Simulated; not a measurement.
# CH₅AlFNO: an energy map over two coordinates

A grid of calculations on CH₅AlFNO, SMILES N[CH](F)[AlH][OH], to see where the energy is lowest and how it rises around there.

Program: an electronic-structure code. Level of theory: RKS B3LYP-D4/def2-SVP. These are calculated values, not measurements.

## 1. Starting geometry

10 atoms, charge 0, spin multiplicity 1.

Atoms are counted from 1 here; the program's logs count them from 0.

Bond lengths: N1–C2 1.420 Å, N1–H6 1.027 Å, N1–H7 1.030 Å, C2–F3 1.444 Å, C2–Al4 1.998 Å, C2–H8 1.115 Å, Al4–O5 1.722 Å, Al4–H9 1.592 Å, O5–H10 0.970 Å. Angles: C2–N1–H6 113.3°, C2–N1–H7 114.2°, H6–N1–H7 108.1°, N1–C2–F3 113.5°, N1–C2–Al4 108.3°, N1–C2–H8 107.7°, F3–C2–Al4 110.0°, F3–C2–H8 105.2°, Al4–C2–H8 112.2°, C2–Al4–O5 120.0°, C2–Al4–H9 125.1°, O5–Al4–H9 114.8°, Al4–O5–H10 124.1°.

Coordinates:

```csv
atom,x (Å),y (Å),z (Å)
N1,0.8162,-0.1929,1.3086
C2,0.7329,-0.5208,-0.0711
F3,1.5988,0.2788,-0.9057
Al4,-1.1658,-0.3050,-0.6533
O5,-1.8045,1.2678,-0.9396
H6,0.5587,0.7800,1.5110
H7,1.7371,-0.3746,1.7315
H8,1.0945,-1.5681,-0.1931
H9,-2.2175,-1.4908,-0.8044
H10,-1.2672,2.0745,-0.9811
```

This geometry comes from a loose relaxation at PBE in a small basis, which is not shown.

## 2. Geometry optimisation

File input.yaml:

```yaml
crystal:
  periodic: [false, false, false]
  atoms:
    - { symbol: "N", position_ang: [0.816155, -0.192871, 1.308553] }
    - { symbol: C, position_ang: [0.732914, -0.520756, -0.071051] }
    - { symbol: F, position_ang: [1.598782, 0.278813, -0.905705] }
    - { symbol: Al, position_ang: [-1.165769, -0.305006, -0.653303] }
    - { symbol: O, position_ang: [-1.804501, 1.267776, -0.93958] }
    - { symbol: H, position_ang: [0.558729, 0.780005, 1.511034] }
    - { symbol: H, position_ang: [1.737079, -0.374624, 1.73152] }
    - { symbol: H, position_ang: [1.094484, -1.568147, -0.193148] }
    - { symbol: H, position_ang: [-2.217488, -1.490812, -0.804443] }
    - { symbol: H, position_ang: [-1.267186, 2.074522, -0.981078] }
basis:
  gaussian: { orbitals: def2-SVP }
hamiltonian:
  xc: { name: B3LYP }
  dispersion: d4
output:
  forces: true
relax:
  f_tol: 0.003
  max_steps: 120
```

The run is started by

```sh
$ dft run input.yaml --threads 1 --pin off --max-ram 2560MiB --backend cpu --events-out ev --progress --plain --runs-dir out
```

Output, cut to the lines that bear on the results:

```text
Warning: RAYON_NUM_THREADS=1 ignored (pool sized by the plan → 1); use --threads N
[...]
Functional definition: B3LYP
[...]
1045 factors; integrals over basis functions are off by at most 4.2e-4 eV
[...]
mean field -13963.14066529 eV, -513.1359548927 hartree, gradient 2.0e-5 eV, S^2 0.000000; 0 other end points of the search recorded, 0 dependent functions left out
[...]
reference -13963.14091878 eV, -513.1359642082 hartree; 24, 24 occupied and 75, 75 virtual orbitals, 1045 factors
relax step   1: F+E_penalty+E_count = -13963.40777056 eV  Δ(F+E_penalty+E_count) = +0.000e0 eV  max|allowed force component| = 4.150e-1 eV/Å  Δτ_max = 0.0000 Å  (26 SCF iters, accepted)
[...]
relax step   3: F+E_penalty+E_count = -13963.42168829 eV  Δ(F+E_penalty+E_count) = -1.787e-3 eV  max|allowed force component| = 5.470e-2 eV/Å  Δτ_max = 0.0139 Å  (29 SCF iters, accepted)
[...]
relax step   5: F+E_penalty+E_count = -13963.42241654 eV  Δ(F+E_penalty+E_count) = -3.796e-4 eV  max|allowed force component| = 3.146e-2 eV/Å  Δτ_max = 0.0118 Å  (24 SCF iters, accepted)
[...]
relax step   7: F+E_penalty+E_count = -13963.42285840 eV  Δ(F+E_penalty+E_count) = -5.857e-5 eV  max|allowed force component| = 1.491e-2 eV/Å  Δτ_max = 0.0102 Å  (23 SCF iters, accepted)
[...]
relax step   9: F+E_penalty+E_count = -13963.42287132 eV  Δ(F+E_penalty+E_count) = -5.910e-6 eV  max|allowed force component| = 8.416e-3 eV/Å  Δτ_max = 0.0049 Å  (22 SCF iters, accepted)
[...]
relax step  11: F+E_penalty+E_count = -13963.42288478 eV  Δ(F+E_penalty+E_count) = -3.769e-6 eV  max|allowed force component| = 2.400e-3 eV/Å  Δτ_max = 0.0021 Å  (19 SCF iters, accepted)
1045 factors; integrals over basis functions are off by at most 4.0e-4 eV
mean field -13963.15496504 eV, -513.1364803987 hartree, gradient 5.2e-5 eV, S^2 0.000000; 1 other end points of the search recorded, 0 dependent functions left out
[...]
reference -13963.15521775 eV, -513.1364896857 hartree; 24, 24 occupied and 75, 75 virtual orbitals, 1045 factors
Total energy: -13963.42313749 eV, -513.1463355546 hartree
Atom 0 at     0.828982    -0.198017     1.318383 Å, force     0.000174    -0.000149    -0.000235 eV/Å
Atom 1 at     0.717354    -0.525157    -0.057433 Å, force    -0.002364     0.002204     0.000892 eV/Å
Atom 2 at     1.568155     0.278062    -0.891194 Å, force     0.001031     0.000313    -0.000526 eV/Å
Atom 3 at    -1.167966    -0.301757    -0.654236 Å, force    -0.001656    -0.002400     0.000104 eV/Å
Atom 4 at    -1.781843     1.261100    -0.951963 Å, force     0.000293     0.000720     0.000247 eV/Å
Atom 5 at     0.569627     0.764785     1.527719 Å, force     0.000272    -0.000514    -0.000536 eV/Å
Atom 6 at     1.754954    -0.371362     1.713264 Å, force     0.000396     0.000410     0.000415 eV/Å
Atom 7 at     1.081051    -1.560061    -0.190532 Å, force     0.000790    -0.001789     0.000030 eV/Å
Atom 8 at    -2.198482    -1.483299    -0.810212 Å, force     0.001231     0.001526    -0.000376 eV/Å
Atom 9 at    -1.288632     2.084607    -1.000998 Å, force    -0.000166    -0.000321    -0.000016 eV/Å
Dipole moment:     0.250943     0.120778     0.253196 e Å
```

Wall time 59 s (1 thread of Arm Neoverse V1, shared host); peak memory 0.2 GiB.

Relaxation path:

```csv
step,energy from step 1 (eV),largest force component (eV/Å)
1,0.0000,0.4150
2,-0.0121,0.1882
3,-0.0139,0.0547
4,-0.0143,0.0372
5,-0.0146,0.0315
6,-0.0150,0.0295
7,-0.0151,0.0149
8,-0.0151,0.0133
9,-0.0151,0.0084
10,-0.0151,0.0062
11,-0.0151,0.0024
```

Close pairs (by a distance rule), those that changed most:

```csv
bond,before (Å),after (Å),change (Å)
Al4–H9,1.592,1.576,-0.017
Al4–O5,1.722,1.705,-0.016
C2–H8,1.115,1.105,-0.010
O5–H10,0.970,0.961,-0.009
N1–H7,1.030,1.021,-0.008
N1–H6,1.027,1.019,-0.008
C2–Al4,1.998,1.990,-0.008
C2–F3,1.444,1.437,-0.007
```

## 3. The grid

First coordinate, umbrella angle at N1 (between each of its bonds and their common axis; 90 is planar): 11 values from 61.1 to 118.9 °. Second coordinate, change of the bonds N1–C2, N1–H6, N1–H7, all alike: 11 values from −0.127 to 0.196 Å.

Nothing else is relaxed (all other coordinates rigid). Energies count from the relaxed molecule at the same level. Points are written as (first, second).

Below, 3 of the grid's runs; all are launched alike.

## 4. Grid point (66.8°, −0.030 Å)

File input.yaml:

```yaml
crystal:
  periodic: [false, false, false]
  atoms:
    - { symbol: "N", position_ang: [0.828982, -0.198017, 1.318383] }
    - { symbol: C, position_ang: [0.123654, -1.056151, 0.485164] }
    - { symbol: F, position_ang: [0.451778, -0.879043, -0.902332] }
    - { symbol: Al, position_ang: [-1.831864, -0.776488, 0.726518] }
    - { symbol: O, position_ang: [-2.58783, 0.575376, 0.013084] }
    - { symbol: H, position_ang: [0.159595, 0.307834, 1.841718] }
    - { symbol: H, position_ang: [1.263899, -0.752717, 2.015642] }
    - { symbol: H, position_ang: [0.433354, -2.089955, 0.722552] }
    - { symbol: H, position_ang: [-2.759478, -1.691262, 1.612551] }
    - { symbol: H, position_ang: [-2.213525, 1.184566, -0.629263] }
basis:
  gaussian: { orbitals: def2-SVP }
hamiltonian:
  xc: { name: B3LYP }
  dispersion: d4
output:
  forces: true
```

The run is started by

```sh
$ dft run input.yaml --threads 1 --pin off --max-ram 2560MiB --backend cpu --events-out ev --progress --plain --runs-dir out
```

Output, cut to the lines that bear on the results:

```text
Warning: RAYON_NUM_THREADS=1 ignored (pool sized by the plan → 1); use --threads N
[...]
[... 1 set-up line as earlier in the session ...]
[...]
965 factors; integrals over basis functions are off by at most 1.3e-3 eV
[...]
mean field -13962.53096592 eV, -513.1135488543 hartree, gradient 4.3e-5 eV, S^2 0.000000; 0 other end points of the search recorded, 0 dependent functions left out
[...]
reference -13962.53121457 eV, -513.1135579918 hartree; 24, 24 occupied and 75, 75 virtual orbitals, 965 factors
Total energy: -13962.80192485 eV, -513.1235064112 hartree
Atom 0 at     0.828982    -0.198017     1.318383 Å, force     0.596033     0.723214     0.192118 eV/Å
Atom 1 at     0.123654    -1.056151     0.485164 Å, force    -1.134140    -1.612635    -1.553092 eV/Å
Atom 2 at     0.451778    -0.879043    -0.902332 Å, force    -0.012067     0.110805     0.509369 eV/Å
Atom 3 at    -1.831864    -0.776488     0.726518 Å, force    -0.241045    -0.183231    -0.625197 eV/Å
Atom 4 at    -2.587830     0.575376     0.013084 Å, force    -0.035567    -0.020705     0.123555 eV/Å
Atom 5 at     0.159595     0.307834     1.841718 Å, force    -0.439587     1.611385     0.776592 eV/Å
Atom 6 at     1.263899    -0.752717     2.015642 Å, force     1.287183    -0.488990     0.831365 eV/Å
Atom 7 at     0.433354    -2.089955     0.722552 Å, force    -0.065614    -0.173447    -0.340445 eV/Å
Atom 8 at    -2.759478    -1.691262     1.612551 Å, force     0.011283     0.033601     0.100404 eV/Å
Atom 9 at    -2.213525     1.184566    -0.629263 Å, force     0.033522     0.000002    -0.014669 eV/Å
Dipole moment:     0.054666    -0.051365     0.432222 e Å
```

Wall time 4.6 s (1 thread of Arm Neoverse V1, shared host); peak memory 0.18 GiB.

On the map this point reads 0.62 eV.

## 5. Grid point (95.8°, 0.035 Å)

File input.yaml:

```yaml
crystal:
  periodic: [false, false, false]
  atoms:
    - { symbol: "N", position_ang: [0.828982, -0.198017, 1.318383] }
    - { symbol: C, position_ang: [0.521658, -0.719354, -0.00322] }
    - { symbol: F, position_ang: [1.261129, -0.063491, -1.045911] }
    - { symbol: Al, position_ang: [-1.424324, -0.523523, -0.371074] }
    - { symbol: O, position_ang: [-2.055183, 1.001536, -0.800284] }
    - { symbol: H, position_ang: [0.413416, 0.712489, 1.648388] }
    - { symbol: H, position_ang: [1.688097, -0.510005, 1.84821] }
    - { symbol: H, position_ang: [0.852429, -1.773127, -0.037445] }
    - { symbol: H, position_ang: [-2.479658, -1.684006, -0.223143] }
    - { symbol: H, position_ang: [-1.563889, 1.795504, -1.028474] }
basis:
  gaussian: { orbitals: def2-SVP }
hamiltonian:
  xc: { name: B3LYP }
  dispersion: d4
output:
  forces: true
```

The run is started by

```sh
$ dft run input.yaml --threads 1 --pin off --max-ram 2560MiB --backend cpu --events-out ev --progress --plain --runs-dir out
```

Output, cut to the lines that bear on the results:

```text
Warning: RAYON_NUM_THREADS=1 ignored (pool sized by the plan → 1); use --threads N
[...]
[... 1 set-up line as earlier in the session ...]
[...]
966 factors; integrals over basis functions are off by at most 1.2e-3 eV
[...]
mean field -13962.94177601 eV, -513.1286458465 hartree, gradient 1.3e-5 eV, S^2 0.000000; 0 other end points of the search recorded, 0 dependent functions left out
[...]
reference -13962.94203422 eV, -513.1286553354 hartree; 24, 24 occupied and 75, 75 virtual orbitals, 966 factors
Total energy: -13963.20815450 eV, -513.1384350756 hartree
Atom 0 at     0.828982    -0.198017     1.318383 Å, force    -0.150289    -0.071385     0.219203 eV/Å
Atom 1 at     0.521658    -0.719354    -0.003220 Å, force     0.476141     0.759648     1.297240 eV/Å
Atom 2 at     1.261129    -0.063491    -1.045911 Å, force    -0.072066    -0.064397     0.084221 eV/Å
Atom 3 at    -1.424324    -0.523523    -0.371074 Å, force     0.101756     0.047100    -0.003708 eV/Å
Atom 4 at    -2.055183     1.001536    -0.800284 Å, force    -0.031003    -0.007129     0.015575 eV/Å
Atom 5 at     0.413416     0.712489     1.648388 Å, force     0.849878    -1.346573    -0.673784 eV/Å
Atom 6 at     1.688097    -0.510005     1.848210 Å, force    -1.236039     0.642792    -1.021607 eV/Å
Atom 7 at     0.852429    -1.773127    -0.037445 Å, force     0.041874     0.047785     0.069585 eV/Å
Atom 8 at    -2.479658    -1.684006    -0.223143 Å, force     0.005132    -0.002096     0.012955 eV/Å
Atom 9 at    -1.563889     1.795504    -1.028474 Å, force     0.014615    -0.005745     0.000321 eV/Å
Dipole moment:     0.209513     0.077196     0.331222 e Å
```

Wall time 4.6 s (1 thread of Arm Neoverse V1, shared host); peak memory 0.18 GiB.

That is 0.21 eV from the zero.

## 6. The run at (107.4°, 0.002 Å)

File input.yaml:

```yaml
crystal:
  periodic: [false, false, false]
  atoms:
    - { symbol: "N", position_ang: [0.828982, -0.198017, 1.318383] }
    - { symbol: C, position_ang: [0.725098, -0.517817, -0.061821] }
    - { symbol: F, position_ang: [1.579798, 0.290872, -0.886254] }
    - { symbol: Al, position_ang: [-1.157087, -0.292578, -0.667759] }
    - { symbol: O, position_ang: [-1.770663, 1.271445, -0.959931] }
    - { symbol: H, position_ang: [0.57524, 0.769317, 1.523406] }
    - { symbol: H, position_ang: [1.759969, -0.366235, 1.708844] }
    - { symbol: H, position_ang: [1.090421, -1.551639, -0.198825] }
    - { symbol: H, position_ang: [-2.185701, -1.474067, -0.83619] }
    - { symbol: H, position_ang: [-1.277902, 2.095631, -1.001525] }
basis:
  gaussian: { orbitals: def2-SVP }
hamiltonian:
  xc: { name: B3LYP }
  dispersion: d4
output:
  forces: true
```

The run is started by

```sh
$ dft run input.yaml --threads 1 --pin off --max-ram 2560MiB --backend cpu --events-out ev --progress --plain --runs-dir out
```

Output, cut to the lines that bear on the results:

```text
Warning: RAYON_NUM_THREADS=1 ignored (pool sized by the plan → 1); use --threads N
[...]
[... 1 set-up line as earlier in the session ...]
[...]
966 factors; integrals over basis functions are off by at most 1.2e-3 eV
[...]
mean field -13963.15461427 eV, -513.1364675082 hartree, gradient 4.1e-5 eV, S^2 0.000000; 0 other end points of the search recorded, 0 dependent functions left out
[...]
reference -13963.15486704 eV, -513.1364767976 hartree; 24, 24 occupied and 75, 75 virtual orbitals, 966 factors
Total energy: -13963.42275465 eV, -513.1463214855 hartree
Atom 0 at     0.828982    -0.198017     1.318383 Å, force     0.075222     0.073299    -0.022126 eV/Å
Atom 1 at     0.725098    -0.517817    -0.061821 Å, force    -0.003153     0.003918     0.020071 eV/Å
Atom 2 at     1.579798     0.290872    -0.886254 Å, force    -0.006192    -0.004482     0.014021 eV/Å
Atom 3 at    -1.157087    -0.292578    -0.667759 Å, force    -0.006821    -0.001942     0.004050 eV/Å
Atom 4 at    -1.770663     1.271445    -0.959931 Å, force     0.002300     0.000119    -0.001025 eV/Å
Atom 5 at     0.575240     0.769317     1.523406 Å, force     0.005517    -0.071631    -0.005078 eV/Å
Atom 6 at     1.759969    -0.366235     1.708844 Å, force    -0.069140     0.000816    -0.012760 eV/Å
Atom 7 at     1.090421    -1.551639    -0.198825 Å, force     0.001170    -0.001818     0.003763 eV/Å
Atom 8 at    -2.185701    -1.474067    -0.836190 Å, force     0.001911     0.001679    -0.001163 eV/Å
Atom 9 at    -1.277902     2.095631    -1.001525 Å, force    -0.000813     0.000041     0.000248 eV/Å
Dipole moment:     0.252081     0.122016     0.247892 e Å
```

It took 5 s on 1 thread of Arm Neoverse V1, shared host; peak memory 0.18 GiB.

That is 0.0004 eV from the zero.

## 7. The map

99 points were computed, and 22 have no value (skipped by design, atoms too close, or no result). Energies in eV, from the relaxed molecule at the same level:

| change of the bonds N1–C2, N1–H6, N1–H7, all alike (Å) ↓, umbrella angle at N1 (between each of its bonds and their common axis; 90 is planar) (°) → | 61.1 | 66.8 | 72.6 | 78.4 | 84.2 | 90.0 | 95.8 | 101.6 | 107.4 | 113.2 | 118.9 |
| --- | --- | --- | --- | --- | --- | --- | --- | --- | --- | --- | --- |
| 0.196 | – | – | – | – | – | – | – | – | – | – | – |
| 0.164 | – | – | – | – | – | – | – | – | – | – | – |
| 0.131 | 1.25 | 1.11 | 1.10 | 1.15 | 1.19 | 1.17 | 1.08 | 0.95 | 0.81 | 0.75 | 0.82 |
| 0.099 | 1.02 | 0.84 | 0.79 | 0.81 | 0.83 | 0.80 | 0.72 | 0.60 | 0.49 | 0.46 | 0.56 |
| 0.067 | 0.86 | 0.64 | 0.55 | 0.54 | 0.54 | 0.51 | 0.43 | 0.32 | 0.24 | 0.24 | 0.38 |
| 0.035 | 0.79 | 0.52 | 0.40 | 0.35 | 0.33 | 0.29 | 0.21 | 0.13 | 0.07 | 0.10 | 0.28 |
| 0.002 | 0.82 | 0.50 | 0.34 | 0.27 | 0.22 | 0.17 | 0.10 | 0.03 | 0.00 | 0.06 | 0.29 |
| −0.030 | 0.99 | 0.62 | 0.42 | 0.31 | 0.25 | 0.19 | 0.12 | 0.07 | 0.06 | 0.16 | 0.43 |
| −0.062 | 1.31 | 0.89 | 0.65 | 0.51 | 0.43 | 0.36 | 0.30 | 0.26 | 0.28 | 0.42 | 0.73 |
| −0.095 | 1.84 | 1.37 | 1.09 | 0.92 | 0.81 | 0.74 | 0.68 | 0.66 | 0.70 | 0.88 | 1.24 |
| −0.127 | 2.59 | 2.07 | 1.74 | 1.54 | 1.42 | 1.33 | 1.28 | 1.27 | 1.35 | 1.56 | 1.97 |

On the same grid, largest force on an atom (eV/Å):

| change of the bonds N1–C2, N1–H6, N1–H7, all alike (Å) ↓, umbrella angle at N1 (between each of its bonds and their common axis; 90 is planar) (°) → | 61.1 | 66.8 | 72.6 | 78.4 | 84.2 | 90.0 | 95.8 | 101.6 | 107.4 | 113.2 | 118.9 |
| --- | --- | --- | --- | --- | --- | --- | --- | --- | --- | --- | --- |
| 0.196 | – | – | – | – | – | – | – | – | – | – | – |
| 0.164 | – | – | – | – | – | – | – | – | – | – | – |
| 0.131 | 5.1 | 3.8 | 3.9 | 4.1 | 4.2 | 4.2 | 4.2 | 4.0 | 3.8 | 3.9 | 5.6 |
| 0.099 | 4.5 | 3.3 | 3.3 | 3.5 | 3.6 | 3.6 | 3.5 | 3.4 | 3.2 | 3.4 | 5.0 |
| 0.067 | 3.8 | 2.8 | 2.5 | 2.7 | 2.8 | 2.8 | 2.7 | 2.6 | 2.4 | 2.8 | 4.2 |
| 0.035 | 2.8 | 2.0 | 1.5 | 1.7 | 1.8 | 1.8 | 1.7 | 1.6 | 1.4 | 2.0 | 3.2 |
| 0.002 | 2.3 | 1.4 | 0.6 | 0.4 | 0.5 | 0.7 | 0.7 | 0.5 | 0.1 | 0.9 | 1.8 |
| −0.030 | 3.5 | 2.5 | 1.7 | 1.2 | 1.1 | 1.1 | 1.2 | 1.3 | 1.5 | 1.9 | 2.9 |
| −0.062 | 4.9 | 3.9 | 3.3 | 3.1 | 3.0 | 3.0 | 3.0 | 3.2 | 3.4 | 3.7 | 4.4 |
| −0.095 | 6.7 | 5.9 | 5.6 | 5.5 | 5.4 | 5.4 | 5.4 | 5.6 | 5.8 | 6.1 | 6.5 |
| −0.127 | 8.9 | 8.6 | 8.4 | 8.3 | 8.2 | 8.2 | 8.3 | 8.4 | 8.6 | 8.9 | 9.3 |

## 8. Summary of results

| quantity | value |
| --- | --- |
| lowest point | (107.4°, 0.002 Å), 0.0004 eV |
| highest computed point (blank points may lie higher) | (61.1°, −0.127 Å), 2.59 eV above the lowest |
| largest force on an atom (eV/Å) | 0.1 at (107.4°, 0.002 Å) to 9.3 at (118.9°, −0.127 Å); 0.1 at the lowest point |
| time for the whole task | 9.7 min on 1 thread, shared host |

In words: The lowest computed point is at (107.4°, 0.002 Å), 0.0004 eV from the relaxed molecule at the same level. The grid is coarse, so the lowest point of the scanned range may lie between grid points; coordinates that were held can hide deeper minima. The highest computed point, (61.1°, −0.127 Å), lies 2.59 eV above the lowest.
